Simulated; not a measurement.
# H₂ on a two-dimensional sheet of Ge of the honeycomb type: a line through a two-coordinate scan, part 2 of 2

One line of a two-coordinate grid on H₂ on a two-dimensional sheet of Ge of the honeycomb type (8 atoms of substrate and one adsorbate in a 2 × 2 cell): distance H9-H10 is varied, at height of the H2 axis above the plane of Ge1 = 1.09 Å.

DFT PBE+D3(BJ), scalar-relativistic, plane waves, PAW.

### 10 Point (2.235 Å, 1.09 Å)

The input, input.yaml:

```yaml
crystal:
  lattice:
    - [8.0453790286, 0.0, 0.0]
    - [-4.0226895143, 6.9675026219, 0.0]
    - [0.0, 0.0, 18.6842610465]
  atoms:
    - { symbol: Ge, position: [0.1666666667, 0.3333333333, 0.2507062514] }
    - { symbol: Ge, position: [0.1666666667, 0.8333333333, 0.2507062514] }
    - { symbol: Ge, position: [0.6666666667, 0.3333333333, 0.2507062514] }
    - { symbol: Ge, position: [0.6666666667, 0.8333333333, 0.2507062514] }
    - { symbol: Ge, position: [0.3333333333, 0.1666666667, 0.2140839282] }
    - { symbol: Ge, position: [0.3333333333, 0.6666666667, 0.2140839282] }
    - { symbol: Ge, position: [0.8333333333, 0.1666666667, 0.2140839282] }
    - { symbol: Ge, position: [0.8333333333, 0.6666666667, 0.2140839282] }
    - { symbol: H, position: [0.0277670578, 0.3333333333, 0.3090441218] }
    - { symbol: H, position: [0.3055662755, 0.3333333333, 0.3090441218] }
basis:
  ecutwfc: 420
kpoints:
  mp_grid: { grid: [6, 6, 1] }
hamiltonian:
  xc: pbe
  pseudopotentials: { kind: paw, paw: { folder: soft_1 } }
  dispersion: d3bj
scf:
  occupations: { method: gaussian, width: 0.1 }
output:
  forces: true
  eigenvalues: true
efield:
  axis: 3
  dipole_correction: true
  ramp_width: 0.04
```

On the command line:

```
$ dft run input.yaml --threads 2 --pin off --max-ram 6144MiB --backend cpu --events-out ev --progress --plain --runs-dir out
```

The log of the run (excerpt; [...] marks lines left out):

```text
Warning: RAYON_NUM_THREADS=2 ignored (pool sized by the plan → 2); use --threads N
[...]
Pseudopotentials: kind: paw
Pseudopotential: Ge, paw, valence charge 14, recommended cutoff 420 eV (normal), <dir>
Pseudopotential: H, paw, valence charge 1, recommended cutoff 420 eV (normal), <dir>
Functional definition: PBE
[...]
Crystal: 10 atoms, lattice volume = 1047.369 Å³
Basis set: ecut = 420 eV, 20493 PW (Γ), exchange–correlation on 108×108×250 points (8 copies of the dense FFT grid, shifted against one another)
Bands: 69, of which v1, the nominal top of the filled ones, is band 57 counted from 1 (56 counted from 0)
Symmetry: 2 space group operations
Space group: Cm (ITA 8), of the structure as read, at distance tolerance 1.0e-4 Å
k-points: 13 of 36 (time reversal used)
[...]
SCF converged after 9 iterations
Free energy (F): -34387.056461 eV
[...]
E sigma→0 (E₀):  -34387.047820 eV
Entropy (-TS):   -0.017282 eV (-1.728 meV/atom)
Fermi energy:    -2.096707 eV
Dipole field:    D = -0.002300 V/Å  (p = -0.013311 e·Å, saw-weighted, corrected)
Work function:   Φ+ = 4.3639 eV   Φ− = 4.3210 eV
Levels:          The Fermi level and band energies are counted from a zero that moves with the ramp; work functions are not
[...]
--- Forces (eV/Å), atoms counted from 1 ---
  atom   1  Ge     0.00000000     0.87935136    -0.24744615
  atom   2  Ge     0.20506100    -0.36264288     0.21906104
  atom   3  Ge     0.00000000     0.33380447     0.43782817
  atom   4  Ge    -0.20506100    -0.36264288     0.21906104
  atom   5  Ge     0.56876411    -0.54503878    -0.79039330
  atom   6  Ge     0.00000000     0.86676485    -0.11516125
  atom   7  Ge    -0.56876411    -0.54503878    -0.79039330
  atom   8  Ge     0.00000000    -0.06789821    -0.22063568
[...]
--- Band table (eV; the first three rows and the last of 13) ---
[...]
```

It took 65 s on 2 threads of Arm Neoverse N1, shared host; peak memory 1.5 GiB.

From the log: work function 4.36 eV (top face), 4.32 eV (bottom face); dipole along +c -0.013 e·Å per cell.

### 11 Point (2.650 Å, 1.09 Å)

input.yaml, as its differences from that of step 10:

```diff
@@ -14,4 +14,4 @@
     - { symbol: Ge, position: [0.8333333333, 0.6666666667, 0.2140839282] }
-    - { symbol: H, position: [0.0277670578, 0.3333333333, 0.3090441218] }
-    - { symbol: H, position: [0.3055662755, 0.3333333333, 0.3090441218] }
+    - { symbol: H, position: [0.0019758553, 0.3333333333, 0.3090441218] }
+    - { symbol: H, position: [0.331357478, 0.3333333333, 0.3090441218] }
 basis:
```

On the command line:

```
$ dft run input.yaml --threads 2 --pin off --max-ram 6144MiB --backend cpu --events-out ev --progress --plain --runs-dir out
```

The log of the run (excerpt; [...] marks lines left out):

```text
[...]
SCF converged after 9 iterations
Free energy (F): -34386.980055 eV
[...]
E sigma→0 (E₀):  -34386.970898 eV
Entropy (-TS):   -0.018314 eV (-1.831 meV/atom)
Fermi energy:    -2.106036 eV
Dipole field:    D = -0.007692 V/Å  (p = -0.044523 e·Å, saw-weighted, corrected)
Work function:   Φ+ = 4.4250 eV   Φ− = 4.2813 eV
Levels:          The Fermi level and band energies are counted from a zero that moves with the ramp; work functions are not
[...]
--- Forces (eV/Å), atoms counted from 1 ---
  atom   1  Ge     0.00000000     0.86668187     0.86847761
  atom   2  Ge     0.18844956    -0.43577322     0.25497828
  atom   3  Ge     0.00000000     0.40628669     0.44176774
  atom   4  Ge    -0.18844956    -0.43577322     0.25497828
  atom   5  Ge     0.42902231    -0.41964274    -0.64482071
  atom   6  Ge     0.00000000     0.82441564    -0.08826180
  atom   7  Ge    -0.42902231    -0.41964274    -0.64482071
  atom   8  Ge     0.00000000    -0.01665445    -0.21827414
[...]
--- Band table (eV; the first three rows and the last of 13) ---
[...]
```

It took 72 s on 2 threads of Arm Neoverse N1, shared host; peak memory 1.5 GiB.

From the log: work function 4.42 eV (top face), 4.28 eV (bottom face); dipole along +c -0.045 e·Å per cell.

### 12 The line in numbers

The summary covers parts 1 to 2.

```
distance H9-H10 (Å)  step  energy (eV)  slope (eV per Å)  band gap on the k-mesh (eV)  dipole moment (e·Å)
              0.650     3         7.34             −11.7                         0.52                 0.27
              0.750     4         6.35              −8.6                         0.51                 0.25
              0.919     6         5.08              −6.9                         0.39                 0.21
              1.181     7         3.39              −6.0                         0.22                 0.14
              1.495     8         1.71              −4.5                         0.04                 0.08
              1.849     9         0.51              −2.3                         0.00                 0.02
              2.235    10         0.00              −0.4                         0.00                −0.01
              2.650    11         0.08               0.6                         0.00                −0.04
```

Energies count from the lowest point of the line. Slopes come from the forces (and the stress, where the cell changes), not from differences of energies.

```
                                                                                               run                                                                                                    outcome
step 5, run with xc lda, mixing.algorithm msr1, mixing.beta 0.5, ecutwfc left out (against step 4)  converged; the gap on the mesh goes from 0.51 to 0.38 eV; the largest force goes from 30.71 to 30.27 eV/Å
```

Of the points computed the energy is lowest at 2.235 Å. The highest point computed, at 0.650 Å, lies 7.34 eV above the lowest. The gap on the mesh reads zero on part of the line; semilocal functionals close small gaps early. This is one cut through a surface in two coordinates; the map's lowest point lies off it. The gap on the mesh closes on part of the grid. The runs have no spin polarisation; an open-shell atom or a torn bond's fragment regains its moment more than about 2.3 Å from its partners, so points where that holds lie too high, by up to some tenths of an eV; an intact closed-shell molecule is not affected. Where forces pass 15 eV/Å atoms stand far too close, the PAW spheres overlap strongly and those numbers are rough.
